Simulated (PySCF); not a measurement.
# Ways to converge the SCF of FrSe

Do solver options change the result for FrSe, or only the number of cycles?

Computed with PySCF 2.14.0. Level: method and basis as typed in the scripts.

9 further runs of the same task are left out: 1 for a known fault of the program, 8 that didn't finish.

## 1. The system as given

FrSe: 2 atoms, charge 0, spin multiplicity 2.

Bond lengths: Fr1–Se2 3.088 Å.

## 2. Base script

File input.py:

```python
from pyscf import gto, scf, mp

mol = gto.M(
    atom='Fr 0 0 0; Se 0 0 3.088',
    basis='crenbl',
    ecp={'Fr': 'crenbl', 'Se': 'crenbl'},
    charge=0,
    spin=1,
    symmetry=True,
    verbose=4,
)
mf = scf.UHF(mol)
mf.kernel()
mp.MP2(mf).kernel()
mf.dip_moment()
print('orbital energies (hartree):', [e[max(0, n-3):n+3].round(4) for e, n in zip(mf.mo_energy, mol.nelec)])
```

Run with:

```console
python input.py
```

Its log is not repeated here.

In short: E(SCF) = -150.371420 Eh, 11 cycles, E(MP2) − E(SCF) = -0.41049 Eh, ⟨S²⟩ = 0.755, μ = 11.28 D (of the SCF density).

The bond length is a typed value, not an optimised one.

## 3. Point-group symmetry off

Run 1 changes point-group symmetry: on → off.

input.py, as its differences from that of step 2:

```diff
@@ -8,3 +8,2 @@
     spin=1,
-    symmetry=True,
     verbose=4,
```

Run with:

```console
python input.py
```

The log of the run:

```text
PySCF version 2.14.0

[INPUT] verbose = 4
[INPUT] num. atoms = 2
[INPUT] num. electrons = 25
[INPUT] charge = 0
[INPUT] spin (= nelec alpha-beta = 2S) = 1
[INPUT] symmetry False subgroup None
[INPUT] Mole.unit = angstrom
[INPUT] Symbol           X                Y                Z      unit          X                Y                Z       unit  Magmom
[INPUT]  1 Fr     0.000000000000   0.000000000000   0.000000000000 AA    0.000000000000   0.000000000000   0.000000000000 Bohr   0.0
[INPUT]  2 Se     0.000000000000   0.000000000000   3.088000000000 AA    0.000000000000   0.000000000000   5.835474272657 Bohr   0.0

nuclear repulsion = 24.6766575040415
number of shells = 24
number of NR pGTOs = 72
number of NR cGTOs = 72
basis = crenbl
ecp = {'Fr': 'crenbl', 'Se': 'crenbl'}

******** <class 'pyscf.scf.uhf.UHF'> ********
method = UHF
initial guess = minao
damping factor = 0
level_shift factor = 0
DIIS = <class 'pyscf.scf.diis.CDIIS'>
diis_start_cycle = 1
diis_space = 8
diis_damp = 0
SCF conv_tol = 1e-09
SCF conv_tol_grad = None
SCF max_cycles = 50
direct_scf = True
direct_scf_tol = 1e-13
number electrons alpha = 13  beta = 12
Set gradient conv threshold to 3.16228e-05
init E= -138.667710586267
[... the frontier-level lines of each cycle are left out ...]

cycle= 1 E= -150.30937914823  delta_E= -11.6  |g|= 0.462  |ddm|= 34.3
cycle= 2 E= -150.367309180062  delta_E= -0.0579  |g|= 0.0962  |ddm|= 3.88
cycle= 3 E= -150.370947158173  delta_E= -0.00364  |g|= 0.037  |ddm|= 0.649
cycle= 4 E= -150.37134378498  delta_E= -0.000397  |g|= 0.0059  |ddm|= 0.145
cycle= 5 E= -150.371400418892  delta_E= -5.66e-05  |g|= 0.00257  |ddm|= 0.054
cycle= 6 E= -150.371416971788  delta_E= -1.66e-05  |g|= 0.000952  |ddm|= 0.0251
cycle= 7 E= -150.371419875439  delta_E= -2.9e-06  |g|= 0.000314  |ddm|= 0.0126
cycle= 8 E= -150.371420184424  delta_E= -3.09e-07  |g|= 0.000114  |ddm|= 0.00219
cycle= 9 E= -150.371420227285  delta_E= -4.29e-08  |g|= 2.62e-05  |ddm|= 0.000868
cycle= 10 E= -150.37142022894  delta_E= -1.65e-09  |g|= 5.32e-06  |ddm|= 0.000348
cycle= 11 E= -150.371420229001  delta_E= -6.1e-11  |g|= 1.25e-06  |ddm|= 7.24e-05
Extra cycle  E= -150.371420229003  delta_E= -2.13e-12  |g|= 5.79e-07  |ddm|= 9.37e-06
converged SCF energy = -150.371420229003  <S^2> = 0.75486459  2S+1 = 2.0048587

******** <class 'pyscf.mp.ump2.UMP2'> ********
nocc = (np.int64(13), np.int64(12)), nmo = (72, 72)
E(UMP2) = -150.781907245911  E_corr = -0.410487016907285
E(SCS-UMP2) = -150.751284943136  E_corr = -0.379864714132605
E_corr(same-spin) = -0.130061199410927
E_corr(oppo-spin) = -0.280425817496358
Dipole moment(X, Y, Z, Debye):  0.00000, -0.00000, -11.27958
orbital energies (hartree): [array([-0.3138, -0.265 , -0.265 , -0.0008,  0.0271,  0.0271]), array([-0.6138, -0.2369, -0.2369, -0.0048,  0.0273,  0.0273])]
```

It took 2 s on 1 thread, shared host.

Result: E(SCF) = -150.371420 Eh (no change), 11 cycles, E(MP2) − E(SCF) = -0.41049 Eh, ⟨S²⟩ = 0.755, μ = 11.28 D (of the SCF density).

## 4. Initial guess 1e

Run 2 changes initial guess: minao → 1e.

input.py, as its differences from that of step 2:

```diff
@@ -12,2 +12,3 @@
 mf = scf.UHF(mol)
+mf.init_guess = '1e'
 mf.kernel()
```

Run with:

```console
python input.py
```

The log of the run:

```text
[lines on the frontier levels of each cycle are left out]
[... 7 set-up lines left out, the same as in an earlier log ...]
[INPUT] symmetry True subgroup None
[... 6 set-up lines left out, the same as in an earlier log ...]
point group symmetry = Coov
symmetry origin: [0.         0.         1.63972004]
symmetry axis x: [1. 0. 0.]
symmetry axis y: [0. 1. 0.]
symmetry axis z: [0. 0. 1.]
num. orbitals of irrep A1 = 24
num. orbitals of irrep E1x = 16
num. orbitals of irrep E1y = 16
num. orbitals of irrep E2x = 8
num. orbitals of irrep E2y = 8
[... 6 set-up lines left out, the same as in an earlier log ...]
******** <class 'pyscf.scf.uhf_symm.SymAdaptedUHF'> ********
method = SymAdaptedUHF
initial guess = 1e
[... 12 set-up lines left out, the same as in an earlier log ...]
Freeze 0 electrons in irreps []
    25 free electrons in irreps A1 E1x E1y E2x E2y
[... 1 set-up line left out, the same as in an earlier log ...]
Initial guess from hcore.
[... 1 set-up line left out, the same as in an earlier log ...]
[... 1 set-up line left out, the same as in an earlier log ...]
[... 1 set-up line left out, the same as in an earlier log ...]
[... 1 set-up line left out, the same as in an earlier log ...]
[... 1 set-up line left out, the same as in an earlier log ...]
[... 1 set-up line left out, the same as in an earlier log ...]
init E= -39.5202812446368

cycle= 1 E= -4.04939436599711  delta_E= 35.5  |g|= 6.06  |ddm|= 88.8

cycle= 2 E= -39.2895854158142  delta_E= -35.2  |g|= 23.1  |ddm|=   89

cycle= 3 E= -50.1720827867654  delta_E= -10.9  |g|= 20.8  |ddm|=  1.2

cycle= 4 E= -54.0945352580174  delta_E= -3.92  |g|= 20.2  |ddm|= 0.654

cycle= 5 E= -54.2987780500217  delta_E= -0.204  |g|= 20.2  |ddm|= 0.0632

cycle= 6 E= -54.3511257144025  delta_E= -0.0523  |g|= 20.2  |ddm|= 0.0241

cycle= 7 E= -76.9718962405737  delta_E= -22.6  |g|= 11.4  |ddm|=    3
cycle= 8 E= -125.657862811645  delta_E= -48.7  |g|= 6.79  |ddm|= 12.6

cycle= 9 E= -138.07476779321  delta_E= -12.4  |g|= 5.48  |ddm|= 17.3
cycle= 10 E= -14.363305984417  delta_E=  124  |g|= 5.14  |ddm|= 86.5

[... 17 lines of further cycles left out ...]
cycle= 21 E= -150.32521415306  delta_E= -0.54  |g|= 0.173  |ddm|= 2.34
cycle= 22 E= -150.368233924013  delta_E= -0.043  |g|= 0.0401  |ddm|= 1.18
cycle= 23 E= -150.371189358447  delta_E= -0.00296  |g|= 0.0102  |ddm|= 0.371
cycle= 24 E= -150.371392154015  delta_E= -0.000203  |g|= 0.00339  |ddm|= 0.0986
cycle= 25 E= -150.371416624847  delta_E= -2.45e-05  |g|= 0.00108  |ddm|= 0.0328
cycle= 26 E= -150.371419785503  delta_E= -3.16e-06  |g|= 0.000355  |ddm|= 0.012
cycle= 27 E= -150.371420168327  delta_E= -3.83e-07  |g|= 0.000133  |ddm|= 0.00231
cycle= 28 E= -150.371420223499  delta_E= -5.52e-08  |g|= 4.35e-05  |ddm|= 0.000682
cycle= 29 E= -150.371420228461  delta_E= -4.96e-09  |g|= 1.42e-05  |ddm|= 0.000196
cycle= 30 E= -150.371420228984  delta_E= -5.23e-10  |g|= 2.96e-06  |ddm|= 0.000113
Extra cycle  E= -150.371420228999  delta_E= -1.48e-11  |g|= 1.4e-06  |ddm|= 2.93e-05
converged SCF energy = -150.371420228999  <S^2> = 0.75486426  2S+1 = 2.0048584

******** <class 'pyscf.mp.ump2.UMP2'> ********
nocc = (np.int64(13), np.int64(12)), nmo = (72, 72)
E(UMP2) = -150.781907247227  E_corr = -0.410487018228115
E(SCS-UMP2) = -150.751284942202  E_corr = -0.379864713203201
E_corr(same-spin) = -0.130061202312159
E_corr(oppo-spin) = -0.280425815915956
Dipole moment(X, Y, Z, Debye):  0.00000,  0.00000, -11.27957
orbital energies (hartree): [array([-0.3138, -0.265 , -0.265 , -0.0008,  0.0271,  0.0271]), array([-0.6138, -0.2369, -0.2369, -0.0048,  0.0273,  0.0273])]
```

Wall time 2.9 s (1 thread, shared host).

Outcome: E(SCF) = -150.371420 Eh (no change), 30 cycles, E(MP2) − E(SCF) = -0.41049 Eh, ⟨S²⟩ = 0.755, μ = 11.28 D (of the SCF density).

## 5. Initial guess atom

Run 3 changes initial guess: minao → atom.

input.py, as its differences from that of step 2:

```diff
@@ -12,2 +12,3 @@
 mf = scf.UHF(mol)
+mf.init_guess = 'atom'
 mf.kernel()
```

Run with:

```console
python input.py
```

The log of the run:

```text
[lines on the frontier levels of each cycle are left out]
[... 32 set-up lines left out, the same as in an earlier log ...]
initial guess = atom
[... 15 set-up lines left out, the same as in an earlier log ...]
Spherically averaged atomic HF for {'Fr', 'Se'}
[... 1 set-up line left out, the same as in an earlier log ...]
******** <class 'pyscf.scf.atom_hf.AtomSphAverageRHF'> ********
method = AtomSphAverageRHF
[... 12 set-up lines left out, the same as in an earlier log ...]
atom = Fr
[... 1 set-up line left out, the same as in an earlier log ...]
Initial guess from minao.
init E= -10.905024287017
cycle= 1 E= -18.8835365787001  delta_E= -7.98  |g|=    0  |ddm|= 46.4
cycle= 2 E= -18.9028571996639  delta_E= -0.0193  |g|=    0  |ddm|= 7.37
cycle= 3 E= -18.9029957783575  delta_E= -0.000139  |g|=    0  |ddm|= 1.18
cycle= 4 E= -18.9029969403057  delta_E= -1.16e-06  |g|=    0  |ddm|= 0.0676
cycle= 5 E= -18.9029969811934  delta_E= -4.09e-08  |g|=    0  |ddm|= 0.00926
cycle= 6 E= -18.9029969816179  delta_E= -4.24e-10  |g|=    0  |ddm|= 0.00153
Extra cycle  E= -18.9029969816257  delta_E= -7.82e-12  |g|=    0  |ddm|= 0.000193
Atomic HF for atom  Fr  converged. SCF energy = -18.9029969816257

******** <class 'pyscf.scf.atom_hf.AtomSphAverageRHF'> ********
method = AtomSphAverageRHF
initial guess = minao
damping factor = 0
level_shift factor = 0
DIIS = <class 'pyscf.scf.diis.CDIIS'>
diis_start_cycle = 1
diis_space = 8
diis_damp = 0
SCF conv_tol = 1e-09
SCF conv_tol_grad = None
SCF max_cycles = 50
direct_scf = True
direct_scf_tol = 1e-13
atom = Se
Set gradient conv threshold to 3.16228e-05
Initial guess from minao.
init E= -127.751313957226
cycle= 1 E= -131.106685329495  delta_E= -3.36  |g|=    0  |ddm|= 1.61
cycle= 2 E= -131.111753015847  delta_E= -0.00507  |g|=    0  |ddm|= 0.0915
cycle= 3 E= -131.111874158409  delta_E= -0.000121  |g|=    0  |ddm|= 0.0373
cycle= 4 E= -131.111893462482  delta_E= -1.93e-05  |g|=    0  |ddm|= 0.00458
cycle= 5 E= -131.111893774812  delta_E= -3.12e-07  |g|=    0  |ddm|= 0.0031
cycle= 6 E= -131.111893775997  delta_E= -1.19e-09  |g|=    0  |ddm|= 0.000148
cycle= 7 E= -131.111893776003  delta_E= -5.88e-12  |g|=    0  |ddm|= 1.38e-05
Extra cycle  E= -131.111893776003  delta_E= -8.53e-14  |g|=    0  |ddm|= 9.58e-08
Atomic HF for atom  Se  converged. SCF energy = -131.111893776003

init E= -150.130767202685

cycle= 1 E= -150.327754593957  delta_E= -0.197  |g|= 0.193  |ddm|= 2.59
cycle= 2 E= -150.367519208101  delta_E= -0.0398  |g|= 0.0754  |ddm|= 1.07
cycle= 3 E= -150.370958401704  delta_E= -0.00344  |g|= 0.0196  |ddm|= 0.244
cycle= 4 E= -150.37133553121  delta_E= -0.000377  |g|= 0.0068  |ddm|= 0.0971
cycle= 5 E= -150.371402635696  delta_E= -6.71e-05  |g|= 0.00242  |ddm|= 0.0435
cycle= 6 E= -150.371417573901  delta_E= -1.49e-05  |g|= 0.000889  |ddm|= 0.026
cycle= 7 E= -150.371419881889  delta_E= -2.31e-06  |g|= 0.000314  |ddm|= 0.00995
cycle= 8 E= -150.371420171392  delta_E= -2.9e-07  |g|= 0.000127  |ddm|= 0.00167
cycle= 9 E= -150.371420227043  delta_E= -5.57e-08  |g|= 2.79e-05  |ddm|= 0.000838
cycle= 10 E= -150.371420228932  delta_E= -1.89e-09  |g|= 5.49e-06  |ddm|= 0.000273
cycle= 11 E= -150.371420228999  delta_E= -6.68e-11  |g|= 1.5e-06  |ddm|= 4.21e-05
Extra cycle  E= -150.371420229003  delta_E= -3.75e-12  |g|= 7.26e-07  |ddm|= 9.98e-06
converged SCF energy = -150.371420229003  <S^2> = 0.75486467  2S+1 = 2.0048588

******** <class 'pyscf.mp.ump2.UMP2'> ********
nocc = (np.int64(13), np.int64(12)), nmo = (72, 72)
E(UMP2) = -150.781907247758  E_corr = -0.410487018754982
E(SCS-UMP2) = -150.751284944738  E_corr = -0.379864715735254
E_corr(same-spin) = -0.130061200120066
E_corr(oppo-spin) = -0.280425818634915
Dipole moment(X, Y, Z, Debye):  0.00000,  0.00000, -11.27957
orbital energies (hartree): [array([-0.3138, -0.265 , -0.265 , -0.0008,  0.0271,  0.0271]), array([-0.6138, -0.2369, -0.2369, -0.0048,  0.0273,  0.0273])]
```

Wall time 2.1 s (1 thread, shared host).

Result: E(SCF) = -150.371420 Eh (no change), 11 cycles, E(MP2) − E(SCF) = -0.41049 Eh, ⟨S²⟩ = 0.755, μ = 11.28 D (of the SCF density).

## 6. Second-order solver on

Run 4 changes second-order solver: off → on.

input.py, as its differences from that of step 2:

```diff
@@ -12,2 +12,3 @@
 mf = scf.UHF(mol)
+mf = mf.newton()
 mf.kernel()
```

Run with:

```console
python input.py
```

The log of the run, shortened:

```text
[... 32 set-up lines left out, the same as in an earlier log ...]
******** <class 'pyscf.soscf.newton_ah.SecondOrderSymAdaptedUHF'> ********
method = SecondOrderSymAdaptedUHF
[... 13 set-up lines left out, the same as in an earlier log ...]
******** <class 'pyscf.scf.uhf_symm.SymAdaptedUHF'> Newton solver flags ********
SCF tol = 1e-09
conv_tol_grad = None
max. SCF cycles = 50
[... 2 set-up lines left out, the same as in an earlier log ...]
max_cycle_inner = 12
max_stepsize = 0.05
ah_start_tol = 1e+09
ah_level_shift = 0
ah_conv_tol = 1e-12
ah_lindep = 1e-14
ah_start_cycle = 1
ah_max_cycle = 40
ah_grad_trust_region = 2.5
kf_interval = 4
kf_trust_region = 5
canonicalization = True
Set conv_tol_grad to 3.16228e-05
[... 1 set-up line left out, the same as in an earlier log ...]
[... 1 set-up line left out, the same as in an earlier log ...]
[... 1 set-up line left out, the same as in an earlier log ...]
[... 1 set-up line left out, the same as in an earlier log ...]
Initial guess E= -150.30937914823  |g|= 0.462485
macro= 0  E= -150.371402245289  delta_E= -0.0620231  |g|= 0.00448059  4 KF 13 JK
macro= 1  E= -150.371420228988  delta_E= -1.79837e-05  |g|= 2.06792e-05  3 KF 10 JK
macro= 2  E= -150.371420228988  delta_E= -5.68434e-14  |g|= 4.92839e-06  1 KF 2 JK
Canonicalize SCF orbitals
macro X = 3  E=-150.371420228988  |g|= 4.92839e-06  total 9 KF 29 JK
converged SCF energy = -150.371420228988  <S^2> = 0.75486413  2S+1 = 2.0048582

******** <class 'pyscf.mp.ump2.UMP2'> ********
nocc = (np.int64(13), np.int64(12)), nmo = (72, 72)
E(UMP2) = -150.781907236211  E_corr = -0.41048700722302
E(SCS-UMP2) = -150.751284932787  E_corr = -0.379864703798774
E_corr(same-spin) = -0.130061197925595
E_corr(oppo-spin) = -0.280425809297424
Dipole moment(X, Y, Z, Debye):  0.00000,  0.00000, -11.27960
orbital energies (hartree): [array([-0.3138, -0.265 , -0.265 , -0.0008,  0.0271,  0.0271]), array([-0.6138, -0.2369, -0.2369, -0.0048,  0.0273,  0.0273])]
```

Wall time 2.4 s (1 thread, shared host).

Result: E(SCF) = -150.371420 Eh (no change), 3 macro-iterations, E(MP2) − E(SCF) = -0.41049 Eh, ⟨S²⟩ = 0.755, μ = 11.28 D (of the SCF density).

## 7. Convergence threshold 1e-05 hartree

Run 5 changes convergence threshold: default → 1e-05 hartree.

input.py, as its differences from that of step 2:

```diff
@@ -12,2 +12,3 @@
 mf = scf.UHF(mol)
+mf.conv_tol = 1e-05
 mf.kernel()
```

Run with:

```console
python input.py
```

The log of the run, shortened:

```text
[lines on the frontier levels of each cycle are left out]
[... 39 set-up lines left out, the same as in an earlier log ...]
SCF conv_tol = 1e-05
[... 7 set-up lines left out, the same as in an earlier log ...]
Set gradient conv threshold to 0.00316228
init E= -138.667710586267

cycle= 1 E= -150.30937914823  delta_E= -11.6  |g|= 0.462  |ddm|= 34.3
cycle= 2 E= -150.367309180062  delta_E= -0.0579  |g|= 0.0962  |ddm|= 3.88
cycle= 3 E= -150.370947158173  delta_E= -0.00364  |g|= 0.037  |ddm|= 0.649
cycle= 4 E= -150.37134378498  delta_E= -0.000397  |g|= 0.0059  |ddm|= 0.145
cycle= 5 E= -150.371400418892  delta_E= -5.66e-05  |g|= 0.00257  |ddm|= 0.054
cycle= 6 E= -150.371416971788  delta_E= -1.66e-05  |g|= 0.000952  |ddm|= 0.0251
cycle= 7 E= -150.371419875439  delta_E= -2.9e-06  |g|= 0.000314  |ddm|= 0.0126
Extra cycle  E= -150.371420085882  delta_E= -2.1e-07  |g|= 0.000191  |ddm|= 0.00168
converged SCF energy = -150.371420085882  <S^2> = 0.75473192  2S+1 = 2.0047263

******** <class 'pyscf.mp.ump2.UMP2'> ********
nocc = (np.int64(13), np.int64(12)), nmo = (72, 72)
E(UMP2) = -150.781906823898  E_corr = -0.410486738016275
E(SCS-UMP2) = -150.751284317218  E_corr = -0.379864231336285
E_corr(same-spin) = -0.13006137032682
E_corr(oppo-spin) = -0.280425367689454
Dipole moment(X, Y, Z, Debye):  0.00000,  0.00000, -11.27984
orbital energies (hartree): [array([-0.3138, -0.2648, -0.2648, -0.0007,  0.0271,  0.0271]), array([-0.6139, -0.2371, -0.2371, -0.0048,  0.0273,  0.0273])]
```

Wall time 1.7 s (1 thread, shared host).

Outcome: E(SCF) = -150.371420 Eh (no change), 7 cycles, E(MP2) − E(SCF) = -0.41049 Eh, ⟨S²⟩ = 0.755, μ = 11.28 D (of the SCF density).

## 8. All runs together

| run | E(SCF) (hartree) | from base (eV) | cycles | gap, α spin (eV) | SCF dipole (D) | after the SCF |
| --- | --- | --- | --- | --- | --- | --- |
| base | -150.371420 | 0 | 11 | 7.19 | 11.28 | MP2 correlation -11.170 eV |
| point-group symmetry off | -150.371420 | 0.0000 | 11 | 7.19 | 11.28 | MP2 correlation -11.170 eV |
| initial guess 1e | -150.371420 | 0.0000 | 30 | 7.19 | 11.28 | MP2 correlation -11.170 eV |
| initial guess atom | -150.371420 | 0.0000 | 11 | 7.19 | 11.28 | MP2 correlation -11.170 eV |
| second-order solver on | -150.371420 | 0.0000 | 3 macro | 7.19 | 11.28 | MP2 correlation -11.170 eV |
| convergence threshold 1e-05 hartree | -150.371420 | 0.0000 | 7 | 7.19 | 11.28 | MP2 correlation -11.170 eV |

Wall time on 1 thread, shared host, start-up included: base 2 s; point-group symmetry off 2 s; initial guess 1e 2.9 s; initial guess atom 2.1 s; second-order solver on 2.4 s; convergence threshold 1e-05 hartree 1.7 s.

Distance from each run's final energy (log10 hartree) by cycle:

| run | cycle 1 | cycle 2 | cycle 3 | cycle 5 | cycle 8 | cycle 12 |
| --- | --- | --- | --- | --- | --- | --- |
| base | -1.2 | -2.4 | -3.3 | -4.7 | -7.4 | done |
| point-group symmetry off | -1.2 | -2.4 | -3.3 | -4.7 | -7.4 | done |
| initial guess 1e | 2.2 | 2.0 | 2.0 | 2.0 | 1.4 | 1.3 |
| initial guess atom | -1.4 | -2.4 | -3.3 | -4.8 | -7.2 | done |
| second-order solver on | -4.7 | < -11 | < -11 | done | done | done |
| convergence threshold 1e-05 hartree | -1.2 | -2.4 | -3.3 | -4.7 | done | done |

In words: No change of the SCF energy comes from point-group symmetry off or initial guess 1e or initial guess atom or second-order solver on or convergence threshold 1e-05 hartree. The base needs 11 cycles and the run with initial guess 1e needs 30.
